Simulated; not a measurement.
# PdRh: a trial structure relaxed

The task: take a trial cell of PdRh to zero force and stress.

Program: an electronic-structure code. Level of theory: DFT PBE, scalar-relativistic, plane waves, PAW. These are calculated values, not measurements.

## 1. The system as given

The structure is cubic, space group Fm-3m (No. 225). Conventional cell: a = 4.895 Å, b = 4.895 Å, c = 4.895 Å, α = 90.00°, β = 90.00°, γ = 90.00°. Around Pd (site symmetry m-3m) lie 6 Rh at 2.45 Å. Rh (site symmetry m-3m) has 6 Pd at 2.45 Å as nearest neighbours.

As a file:

```xyz
2
Lattice="0.0000 2.4473 2.4473 2.4473 0.0000 2.4473 2.4473 2.4473 0.0000" Properties=species:S:1:pos:R:3 pbc="T T T"
Pd    0.0000    0.0000    0.0000
Rh    2.4473    2.4473    2.4473
```

The cell is invented: species swapped into a database cell of BiTe (Fm-3m, No. 225), with Pd on the Bi sites and Rh on the Te sites. Its size is a rough estimate.

## 2. A first look at the guess

File input.yaml:

```yaml
crystal:
  lattice:
    - [0.0, 2.44727262, 2.44727262]
    - [2.44727262, 0.0, 2.44727262]
    - [2.44727262, 2.44727262, 0.0]
  atoms:
    - { symbol: Pd, position: [0.0, 0.0, 0.0] }
    - { symbol: Rh, position: [0.5, 0.5, 0.5] }
basis:
  ecutwfc: 420
kpoints:
  mp_grid: { grid: [6, 6, 6] }
hamiltonian:
  xc: pbe
scf:
  occupations: { method: gaussian, width: 0.1 }
  lower_state_search: "off"
output:
  forces: true
  stress: true
  eigenvalues: true
```

Started as:

```
$ dft run input.yaml --threads 1 --pin off --max-ram 2560MiB --backend cpu --events-out ev --progress --plain --runs-dir out
```

Log, cut to the lines that bear on the results:

```text
[...]
SCF converged after 6 iterations
Free energy (F): -13373.753540 eV
[...]
E sigma→0 (E₀):  -13373.745481 eV
Entropy (-TS):   -0.016118 eV (-8.059 meV/atom)
Fermi energy:    20.590557 eV
[...]
--- Forces (eV/Å), atoms counted from 1 ---
  atom   1  Pd    -0.00000000     0.00000000     0.00000000
  atom   2  Rh     0.00000000     0.00000000     0.00000000
[...]
--- Stress (GPa, compression-positive) ---
       33.318111      -0.000000      -0.000000
       -0.000000      33.318111       0.000000
       -0.000000      -0.000000      33.318111
  P = ⅓ Tr σ = 33.3181 GPa (333.181 kbar)
--- Band table (eV; the first three rows and the last of 16) ---
  k-point 0: bands = ["-64.4929", "-57.5660", "-30.2466", "-30.2466", "-30.2466", "-25.4837", "-25.4837", "-25.4837", "13.1401", "14.5129", "14.5129", "15.2285", "15.2285", "15.2285", "21.0061", "21.0061", "21.0061", "22.8322", "22.8322", "30.8332", "33.4117", "33.4117"]
[...]
```

It took 9.1 s on 1 thread of Intel Xeon Platinum 8259CL at 2.50GHz (Skylake/Cascade Lake), shared host; peak memory 0.42 GiB.

From the probe: pressure 33.3 GPa, largest force 0.00 eV/Å, gap on this mesh none (metal). A guess like this is first relaxed loosely on the coarse mesh.

## 3. A loose first relaxation

input.yaml: that of step 2 with these lines changed.

```diff
@@ -21 +21,6 @@
   eigenvalues: true
+relax:
+  adjacent_minimum: "off"
+  f_tol: 0.04
+  max_steps: 70
+  cell: { stress_tol: 0.4 }
```

Started as:

```
$ dft run input.yaml --threads 1 --pin off --max-ram 2560MiB --backend cpu --events-out ev --progress --plain --runs-dir out
```

Log:

```text
Warning: RAYON_NUM_THREADS=1 ignored (pool sized by the plan → 1); use --threads N
Engine: dft, x86_64-unknown-linux-gnu
Pseudopotentials: kind: paw
Pseudopotential: Pd, paw, valence charge 18, recommended cutoff 420 eV (normal), Pd.paw
Pseudopotential: Rh, paw, valence charge 17, recommended cutoff 420 eV (normal), Rh.paw
Functional definition: PBE
  parameter kappa = 0.804
  parameter beta = 0.06672455060314922
  exchange = pbe_x(kappa = kappa, mu = beta*pi^2/3)
  correlation = pbe_c(beta = beta)
Crystal: 2 atoms, lattice volume = 29.314 Å³
Basis set: ecut = 420 eV, 537 PW (Γ), exchange–correlation on 48×48×48 points (8 copies of the dense FFT grid, shifted against one another)
Bands: 22, of which v1, the nominal top of the filled ones, is band 18 counted from 1 (17 counted from 0)
Symmetry: 48 space group operations
Space group: Fm-3m (ITA 225), of the structure as read, at distance tolerance 3.1e-5 Å
k-points: 16 of 216
Non-local potential: Pd, projectors of the file, l = 0: 2, l = 1: 2, l = 2: 2, l = 3: 1
Non-local potential: Rh, projectors of the file, l = 0: 3, l = 1: 2, l = 2: 2, l = 3: 1
PAW form: soft (Blöchl's): semilocal exchange-correlation on the pseudo side does not see the compensation charge
PAW one-centre angular grid: Pd, 590 points (default); XC on 64 Gauss nodes
PAW one-centre angular grid: Rh, 590 points (default); XC on 64 Gauss nodes
Initial density: superposition of atomic densities (neutral atoms: chi_scale 0, normalization atom), corrected by the library's trained network
Initial wavefunctions: pseudopotential atomic-orbital guess
Functional: x = pbe(κ = 0.804, μ = 0.2195149727645171), c = pbe(β = 0.06672455060314922)
SCF iter   1: F=—  HF=-13373.754870 eV  |F-HF|=—  |Δ(HF+E_count)|=         —  Δρ=6.64e-3  dr2=1.48e-2  ethr=1.77e-3  ⟨swp⟩=5.1  Hψ=1639  notcnv=0
preconditioner: auto → Kerker (q_TF=auto, 2.810 Å⁻¹)  [metal: Δε(μ)=0.043 eV  Ē_g=8.903 eV  σ=0.100 eV  W_gap=0.24  n_scr=14 (ndim 8)  ℏωp=29.9 eV  f_vac=0.000  D(μ)=3.23/eV (n_scr^D=58)]
SCF iter   2: F=—  HF=-13373.753729 eV  |F-HF|=—  |Δ(HF+E_count)|=   1.14e-3  Δρ=3.05e-3  dr2=3.19e-3  ethr=4.22e-5  ⟨swp⟩=1.0  Hψ=480  notcnv=0
SCF iter   3: F=—  HF=-13373.753526 eV  |F-HF|=—  |Δ(HF+E_count)|=   2.04e-4  Δρ=5.43e-4  dr2=8.76e-5  ethr=9.12e-6  ⟨swp⟩=1.1  Hψ=350  notcnv=0
SCF iter   4: F=—  HF=-13373.753539 eV  |F-HF|=—  |Δ(HF+E_count)|=   1.32e-5  Δρ=1.31e-4  dr2=3.63e-6  ethr=2.50e-7  ⟨swp⟩=1.9  Hψ=418  notcnv=0
SCF iter   5: F=—  HF=-13373.753540 eV  |F-HF|=—  |Δ(HF+E_count)|=   8.53e-7  Δρ=2.96e-5  dr2=2.38e-7  ethr=1.04e-8  ⟨swp⟩=2.6  Hψ=584  notcnv=0
SCF iter   6: F=-13373.753540 eV  HF=-13373.753540 eV  |F-HF|=1.25e-9  |Δ(HF+E_count)|=   3.97e-8  Δρ=4.98e-6  dr2=6.19e-9  ethr=2.86e-10  ⟨swp⟩=5.1  Hψ=1204  notcnv=0
SCF 1 converged in 6 iterations: F = -13373.753540 eV  dr2 = 6.19e-9
relax step   1: F+E_penalty+E_count = -13373.75353971 eV  Δ(F+E_penalty+E_count) = +0.000e0 eV  max|allowed force component| = 7.165e-29 eV/Å  Δτ_max = 0.0000 Å  P = +33.318 GPa  Ω = 29.314 Å³  (6 SCF iters, dr2 threshold 1.00e-7 eV, accepted)
Crystal: 2 atoms, lattice volume = 33.814 Å³
Basis set: ecut = 420 eV, 645 PW (Γ), exchange–correlation on 48×48×48 points (8 copies of the dense FFT grid, shifted against one another)
Initial density: handed on by an earlier stage of this run
Initial wavefunctions: those handed on with the density
iter 1 solved again at ethr=6.22e-4 eV; its pass at ethr=3.10e-3 eV (dr2=2.18e-1 eV) is discarded
SCF iter   1: F=—  HF=-13374.206786 eV  |F-HF|=—  |Δ(HF+E_count)|=         —  Δρ=1.97e-2  dr2=2.19e-1  ethr=6.22e-4  ⟨swp⟩=1.0  Hψ=1822  notcnv=0
preconditioner: auto → Kerker (q_TF=auto, 2.744 Å⁻¹)  [metal: Δε(μ)=0.025 eV  Ē_g=7.878 eV  σ=0.100 eV  W_gap=0.14  n_scr=14 (ndim 8)  ℏωp=27.8 eV  f_vac=0.000  D(μ)=4.20/eV (n_scr^D=58)]
SCF iter   2: F=—  HF=-13374.183080 eV  |F-HF|=—  |Δ(HF+E_count)|=   2.37e-2  Δρ=1.04e-2  dr2=6.08e-2  ethr=6.22e-4  ⟨swp⟩=1.3  Hψ=363  notcnv=0
SCF iter   3: F=—  HF=-13374.173334 eV  |F-HF|=—  |Δ(HF+E_count)|=   9.75e-3  Δρ=1.88e-3  dr2=1.49e-3  ethr=1.74e-4  ⟨swp⟩=1.0  Hψ=352  notcnv=0
SCF iter   4: F=—  HF=-13374.173274 eV  |F-HF|=—  |Δ(HF+E_count)|=   5.98e-5  Δρ=5.49e-4  dr2=8.53e-5  ethr=4.25e-6  ⟨swp⟩=2.2  Hψ=519  notcnv=0
SCF iter   5: F=—  HF=-13374.173288 eV  |F-HF|=—  |Δ(HF+E_count)|=   1.44e-5  Δρ=1.45e-4  dr2=7.74e-6  ethr=2.44e-7  ⟨swp⟩=2.4  Hψ=589  notcnv=0
SCF iter   6: F=—  HF=-13374.173290 eV  |F-HF|=—  |Δ(HF+E_count)|=   1.85e-6  Δρ=3.35e-5  dr2=3.43e-7  ethr=2.21e-8  ⟨swp⟩=2.0  Hψ=450  notcnv=0
SCF iter   7: F=-13374.173290 eV  HF=-13374.173290 eV  |F-HF|=1.14e-8  |Δ(HF+E_count)|=   2.24e-7  Δρ=8.94e-6  dr2=2.93e-8  ethr=5.71e-10  ⟨swp⟩=4.9  Hψ=1278  notcnv=0
SCF 2 converged in 7 iterations: F = -13374.173290 eV  dr2 = 2.93e-8
relax step   2: F+E_penalty+E_count = -13374.17329043 eV  Δ(F+E_penalty+E_count) = -4.198e-1 eV  max|allowed force component| = 2.136e-29 eV/Å  Δτ_max = 0.0000 Å  P = +1.200 GPa  Ω = 33.814 Å³  energy of the carried Pulay correction = -2.959e-3 eV  (7 SCF iters, dr2 threshold 2.00e-7 eV, accepted)
Crystal: 2 atoms, lattice volume = 34.009 Å³
iter 1 solved again at ethr=8.28e-7 eV; its pass at ethr=3.10e-3 eV (dr2=2.90e-4 eV) is discarded
SCF iter   1: F=—  HF=-13374.174134 eV  |F-HF|=—  |Δ(HF+E_count)|=         —  Δρ=7.87e-4  dr2=3.44e-4  ethr=8.28e-7  ⟨swp⟩=2.1  Hψ=1673  notcnv=0
preconditioner: auto → Kerker (q_TF=auto, 2.741 Å⁻¹)  [metal: Δε(μ)=0.009 eV  Ē_g=7.776 eV  σ=0.100 eV  W_gap=0.05  n_scr=14 (ndim 8)  ℏωp=27.8 eV  f_vac=0.000  D(μ)=3.99/eV (n_scr^D=58)]
SCF iter   2: F=—  HF=-13374.174095 eV  |F-HF|=—  |Δ(HF+E_count)|=   3.87e-5  Δρ=4.06e-4  dr2=9.13e-5  ethr=8.28e-7  ⟨swp⟩=1.0  Hψ=352  notcnv=0
SCF iter   3: F=—  HF=-13374.174078 eV  |F-HF|=—  |Δ(HF+E_count)|=   1.74e-5  Δρ=7.61e-5  dr2=2.92e-6  ethr=2.61e-7  ⟨swp⟩=1.0  Hψ=352  notcnv=0
iter 4 did not close the SCF: its close was put off for the readings that it lacked (scf_convergence_deferred on its scf_iter line)
SCF iter   4: F=-13374.174077 eV  HF=-13374.174077 eV  |F-HF|=1.51e-8  |Δ(HF+E_count)|=   3.88e-7  Δρ=2.25e-5  dr2=1.42e-7  ethr=8.33e-9  ⟨swp⟩=2.2  Hψ=431  notcnv=0
iter 5 did not close the SCF: its close was put off for the readings that it lacked (scf_convergence_deferred on its scf_iter line)
SCF iter   5: F=-13374.174077 eV  HF=-13374.174077 eV  |F-HF|=2.76e-9  |Δ(HF+E_count)|=   3.89e-8  Δρ=5.31e-6  dr2=9.66e-9  ethr=4.06e-10  ⟨swp⟩=2.0  Hψ=574  notcnv=0
SCF iter   6: F=-13374.174077 eV  HF=-13374.174077 eV  |F-HF|=2.33e-10  |Δ(HF+E_count)|=   4.10e-9  Δρ=1.21e-6  dr2=4.10e-10  ethr=2.76e-11  ⟨swp⟩=2.0  Hψ=1078  notcnv=0
SCF 3 converged in 6 iterations: F = -13374.174077 eV  dr2 = 4.10e-10
relax step   3: F+E_penalty+E_count = -13374.17407726 eV  Δ(F+E_penalty+E_count) = -7.868e-4 eV  max|allowed force component| = 2.209e-28 eV/Å  Δτ_max = 0.0000 Å  P = +0.295 GPa  Ω = 34.009 Å³  energy of the carried Pulay correction = -3.078e-3 eV  (6 SCF iters, dr2 threshold 2.00e-7 eV, accepted)
Basis set: ecut = 420 eV, 645 PW (Γ), exchange–correlation on 50×50×50 points (8 copies of the dense FFT grid, shifted against one another)
Initial wavefunctions: pseudopotential atomic-orbital guess (no wavefunctions were taken with the density)
iter 1 solved again at ethr=9.41e-8 eV; its pass at ethr=3.10e-3 eV (dr2=3.29e-5 eV) is discarded
SCF iter   1: F=—  HF=-13374.174374 eV  |F-HF|=—  |Δ(HF+E_count)|=         —  Δρ=1.31e-3  dr2=1.50e-5  ethr=9.41e-8  ⟨swp⟩=2.8  Hψ=2351  notcnv=0
preconditioner: auto → Kerker (q_TF=auto, 2.741 Å⁻¹)  [metal: Δε(μ)=0.009 eV  Ē_g=7.773 eV  σ=0.100 eV  W_gap=0.05  n_scr=14 (ndim 8)  ℏωp=27.8 eV  f_vac=0.000  D(μ)=3.99/eV (n_scr^D=58)]
SCF iter   2: F=—  HF=-13374.176182 eV  |F-HF|=—  |Δ(HF+E_count)|=   1.81e-3  Δρ=6.67e-4  dr2=3.85e-6  ethr=4.29e-8  ⟨swp⟩=2.0  Hψ=386  notcnv=0
SCF iter   3: F=—  HF=-13374.176804 eV  |F-HF|=—  |Δ(HF+E_count)|=   6.22e-4  Δρ=1.95e-5  dr2=2.43e-8  ethr=1.10e-8  ⟨swp⟩=1.6  Hψ=379  notcnv=0
SCF iter   4: F=—  HF=-13374.176805 eV  |F-HF|=—  |Δ(HF+E_count)|=   7.07e-7  Δρ=3.20e-6  dr2=2.40e-9  ethr=6.96e-11  ⟨swp⟩=2.1  Hψ=619  notcnv=0
iter 5 did not close the SCF: its close was put off for the readings that it lacked (scf_convergence_deferred on its scf_iter line)
SCF iter   5: F=-13374.176805 eV  HF=-13374.176805 eV  |F-HF|=2.71e-10  |Δ(HF+E_count)|=  1.02e-10  Δρ=1.24e-6  dr2=6.86e-10  ethr=6.86e-12  ⟨swp⟩=1.0  Hψ=352  notcnv=0
SCF iter   6: F=-13374.176805 eV  HF=-13374.176805 eV  |F-HF|=1.00e-10  |Δ(HF+E_count)|=  6.73e-11  Δρ=6.82e-7  dr2=2.24e-10  ethr=1.96e-12  ⟨swp⟩=2.0  Hψ=1042  notcnv=0
SCF 4 converged in 6 iterations: F = -13374.176805 eV  dr2 = 2.24e-10
relax step   4: F+E_penalty+E_count = -13374.17680460 eV  Δ(F+E_penalty+E_count) = -2.727e-3 eV  max|allowed force component| = 1.223e-28 eV/Å  Δτ_max = 0.0000 Å  P = +0.357 GPa  Ω = 34.009 Å³  stress off target by 3.57e-1 GPa  SCF on the basis re-selected at this cell (its energy is not comparable with the rows above)  (6 SCF iters)
basis re-selected at this cell: Δ(F+E_penalty+E_count) = -2.727e-3 eV, ΔP = +0.063 GPa vs the last step (what re-selecting the basis moved, of the pressure what is left beyond the Pulay correction that the steps carried, after the strain that the cell walked since its last selection, with what the two solves' SCF thresholds leave and, on support functions, any second-order correction that the steps lacked; it is no measure of the basis error at this ecutwfc). The dense FFT grid was sized anew with the basis: this SCF ran on 25×25×25 points, the steps before it on 24×24×24, so part of this shift can come from that change (see relax.cell in the input reference). This SCF's stress stands 3.57e-1 GPa from its target on what of the cell is left free (relax.cell.stress_tol is 4.00e-1 GPa) and its largest allowed force component is 1.22e-28 eV/Å (relax.f_tol is 4.00e-2 eV/Å): within both
SCF converged after 6 iterations
Free energy (F): -13374.176805 eV
Harris-Foulkes:  -13374.176805 eV  (|F-HF|=1.00e-10)
Internal energy: -13374.156843 eV  (E = F + TS)
E sigma→0 (E₀):  -13374.166824 eV
Entropy (-TS):   -0.019962 eV (-9.981 meV/atom)
Fermi energy:    16.845120 eV
--- Per-component energies (eV) ---
  E_band       = -360.468180
  E_kinetic    = 1087.041746
  E_local      = -3949.516924  (includes V_loc(G=0)·N_el)
  E_nonlocal   = 575.015583
  E_hartree    = 1508.993927
  E_xc         = -388.842551
  E_vxc        = -487.764537  (∫ρ·V_xc dr)
  E_paw        = -7338.686188  (= ΣΔE_a)
  E_vpaw       = -603.234060  (= ΣTr[D̂ρ^β])
  E_aug_tail   = 0.001187  (compensation charges beyond the density's cutoff)
  E_ewald      = -4868.163623
  E_smearing   = -0.019962  (= −TS)
  E_closure    = 0.000000  (closes the sum)
  Σ components = -13374.176805   (vs F -13374.176805, Δ=0.00e0)
--- Forces (eV/Å), atoms counted from 1 ---
  atom   1  Pd    -0.00000000     0.00000000     0.00000000
  atom   2  Rh     0.00000000    -0.00000000    -0.00000000
  max |Σ_I F_I| component: 2.27e-28 eV/Å
--- Stress (GPa, compression-positive) ---
        0.357024       0.000000       0.000000
        0.000000       0.357024       0.000000
        0.000000       0.000000       0.357024
  P = ⅓ Tr σ = 0.3570 GPa (3.570 kbar)
--- Band table (eV; the first three rows and the last of 16) ---
  k-point 0: bands = ["-67.7276", "-60.9927", "-33.4539", "-33.4539", "-33.4539", "-28.8957", "-28.8957", "-28.8957", "10.4393", "11.9332", "11.9332", "12.5828", "12.5828", "12.5828", "17.1577", "17.1577", "17.1577", "18.5896", "18.5896", "27.4336", "28.3247", "28.3247"]
  k-point 1: bands = ["-67.7272", "-60.9927", "-33.4554", "-33.4530", "-33.4530", "-28.9043", "-28.8998", "-28.8998", "11.0045", "12.2140", "12.2140", "12.6374", "12.8647", "12.8647", "16.8534", "16.9128", "16.9128", "17.8680", "17.8680", "25.4206", "28.2183", "28.8600"]
  k-point 2: bands = ["-67.7264", "-60.9927", "-33.4584", "-33.4511", "-33.4511", "-28.9212", "-28.9079", "-28.9079", "12.3985", "12.9021", "13.0038", "13.0038", "13.6169", "13.6169", "16.0908", "16.0908", "16.3686", "16.4801", "16.4801", "21.0903", "29.6896", "29.7114"]
  k-point 15: bands = ["-67.7258", "-60.9921", "-33.4740", "-33.4673", "-33.4557", "-28.9125", "-28.9039", "-28.9010", "12.1811", "12.6215", "12.9988", "13.6424", "13.7760", "14.8184", "16.0904", "16.1355", "16.5322", "16.8445", "18.8178", "21.1013", "22.2379", "22.4591"]
--- Relaxed structure (3 steps of the walk, 3 accepted, 1 SCFs on fresh bases) ---
  F+E_penalty+E_count = -13374.17680460 eV   max|allowed force component| = 1.223e-28 eV/Å   (the final SCF, on the basis selected at the relaxed cell)
  cell:  # Å, volume = 34.0085 Å³
    - [-3.6822024456472023e-34, 2.5714963340253805, 2.5714963340253805]
    - [2.5714963340253805, -4.729540243971289e-33, 2.5714963340253805]
    - [2.5714963340253805, 2.5714963340253805, -2.6503896089858467e-33]
  atoms:
    - { symbol: Pd, position: [5.328442184400198e-36, -1.065688436879182e-35, -2.0494008401532993e-35] }
    - { symbol: Rh, position: [0.49999999999999994, 0.49999999999999994, 0.49999999999999994] }
```

Wall time 4.1 s (1 thread of Intel Xeon Platinum 8259CL at 2.50GHz (Skylake/Cascade Lake), shared host); peak memory 0.44 GiB.

Step by step:

```csv
step,energy from step 1 (eV/cell),largest force component (eV/Å),pressure (GPa),volume (Å³)
1,0.0000,0.0000,33.32,29.31
2,-0.4198,0.0000,1.20,33.81
3,-0.4205,0.0000,0.29,34.01
4,-0.4233,0.0000,0.36,34.01
```

Step 1 is the start. Step 4 repeats the geometry before it on a plane-wave basis chosen anew for that cell, so its energy need not be comparable with the rows above.

Lengths and angles in the start's conventional setting:

|  | before | after | change |
| --- | --- | --- | --- |
| a (Å) | 4.895 | 5.143 | +5.1 % |
| b (Å) | 4.895 | 5.143 | +5.1 % |
| c (Å) | 4.895 | 5.143 | +5.1 % |
| volume (Å³/atom) | 14.66 | 17.00 | +16.0 % |
| shortest distance (Å) | 2.447 | 2.571 | +5.1 % |
| space group (0.01 Å) | Fm-3m | Fm-3m | same |

Forces and stress were held to the start's 48 operations: a distortion of lower symmetry was not tested.

## 4. Spin check on a coarse mesh

File input.yaml:

```yaml
crystal:
  lattice:
    - [0.0, 2.571496334, 2.571496334]
    - [2.571496334, 0.0, 2.571496334]
    - [2.571496334, 2.571496334, 0.0]
  atoms:
    - { symbol: Pd, position: [0.0, 0.0, 0.0], spin: 1.0 }
    - { symbol: Rh, position: [0.5, 0.5, 0.5], spin: 1.0 }
basis:
  ecutwfc: 420
kpoints:
  mp_grid: { grid: [6, 6, 6] }
hamiltonian:
  xc: pbe
scf:
  occupations: { method: gaussian, width: 0.1 }
  lower_state_search: "off"
output:
  forces: true
  stress: true
  eigenvalues: true
  populations: true
magnetization:
  spin_polarized: true
```

Started as:

```
$ dft run input.yaml --threads 1 --pin off --max-ram 2560MiB --backend cpu --events-out ev --progress --plain --runs-dir out
```

Log, cut to the lines that bear on the results:

```text
[...]
SCF converged after 24 iterations
Magnetization: 0.0285 μB (17.5143 up, 17.4857 down)
Absolute magnetization: 0.0304 μB (∫|ρ↑−ρ↓|, with the PAW one-centre terms)
Spin contamination: 0.0000 ħ² per cell (⟨S²⟩ above its minimum at these occupations)
Per-site moments (μB) at R_I (Å): [(0.010366130140880567, 1.060742237775), (0.018037488407462957, 1.060742237775)]
Free energy (F): -13374.176805 eV
[...]
E sigma→0 (E₀):  -13374.166838 eV
Entropy (-TS):   -0.019933 eV (-9.966 meV/atom)
Fermi energy:    16.845082 eV
[...]
--- Forces (eV/Å), atoms counted from 1 ---
  atom   1  Pd    -0.00000000     0.00000000    -0.00000000
  atom   2  Rh     0.00000000    -0.00000000     0.00000000
[...]
--- Stress (GPa, compression-positive) ---
        0.357674      -0.000000      -0.000000
       -0.000000       0.357674      -0.000000
        0.000000       0.000000       0.357674
  P = ⅓ Tr σ = 0.3577 GPa (3.577 kbar)
--- Band table (eV; the first three rows and the last of 32) ---
  k-point 0 ↑: bands = ["-67.7319", "-60.9997", "-33.4584", "-33.4584", "-33.4584", "-28.9031", "-28.9031", "-28.9031", "10.4387", "11.9308", "11.9308", "12.5779", "12.5779", "12.5779", "17.1500", "17.1500", "17.1500", "18.5858", "18.5858", "27.4342", "28.3237", "28.3237", "28.3237"]
[...]
--- Löwdin populations: 2 sites ---
  site symbol       q [e]    m [muB]
     0     Pd     17.1317     0.0096
     1     Rh     17.5569     0.0195
  spilling = 0.008896 (of n_electrons = 35.000000)
```

Wall time 4.5 s (1 thread of Intel Xeon Platinum 8259CL at 2.50GHz (Skylake/Cascade Lake), shared host); peak memory 0.42 GiB.

By site:

| atom | Löwdin electrons |
| --- | --- |
| Pd1 | 17.13 |
| Rh2 | 17.56 |

The Löwdin counts miss 0.31 of the 35 electrons, which the atomic orbitals do not span, so they are no charges.

The same cell is solved with trial moments on Pd and Rh. The largest site moment that stays is 0.02 μB and the cell's total 0.03 μB. The workflow keeps spin only above 0.25 μB on a site, so the next run goes without spin.

(Part 1 of 2 ends here.)
